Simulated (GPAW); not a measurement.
A run of GPAW 26.7.0 is set up as follows.

run.py

```python
from ase import Atoms
from ase.filters import FrechetCellFilter
from ase.io import write
from ase.optimize import BFGS
from ase.units import GPa
from gpaw import GPAW, PW

atoms = Atoms(['Si', 'Se'],
              cell=[[3.5951980377, 0.0, 0.0],
                    [-1.7975990189, 3.1135328323, 0.0],
                    [0.0, 0.0, 3.59873]],
              scaled_positions=[[0.66667, 0.33333, 0.5],
                                [0.0000033333, -0.0000033333, 0.0]],
              pbc=True)

calc = GPAW(mode=PW(600),
            xc='LDA',
            kpts={'size': (7, 7, 6), 'gamma': True},
            occupations={'name': 'fermi-dirac', 'width': 0.05},
            nbands=13,
            convergence={'density': 1e-05, 'forces': 0.0001},
            maxiter=150,
            txt='gpaw.txt')
atoms.calc = calc
opt = BFGS(FrechetCellFilter(atoms, scalar_pressure=30 * GPa), trajectory='relax.traj', logfile='-')
done = opt.run(fmax=0.02, steps=60)
calc.write('gs.gpw')
write('result.traj', atoms)
print('Converged:', done)
print('Cell:', atoms.cell.cellpar().round(4))
print('Volume:', round(atoms.get_volume(), 4))
print(atoms.get_scaled_positions().round(5))
```

Potentials or basis: the program's PAW data sets (release 1.2.1) made for this functional, pw.

The run is started by

```console
$ OMP_NUM_THREADS=1 python run.py
```

Task: What does it give for the relaxed cell?

Result: a = 3.150 Å, b = 3.150 Å, c = 3.360 Å, α = 90.00°, β = 90.00°, γ = 120.00°.

Task: Estimate the relaxed volume.

Result: 14.44 Å³/atom.

Task: Predict the band gap on the k mesh.

Result: None (metal or under the smearing width).

Stress tensor (GPa, compression positive):
```
29.97  0.00  0.00
 0.00 29.97  0.00
 0.00  0.00 30.19
```

Caveat: the real-space grid changes only in steps as the cell moves; the volume moved by over 15 % at a fixed basis, so the end points are rough.

Cost: the LDA cell relaxation behind this (2 atoms in its input) took 83 s of wall time on one thread of Arm Neoverse V2. The host was shared, so the time is rough.
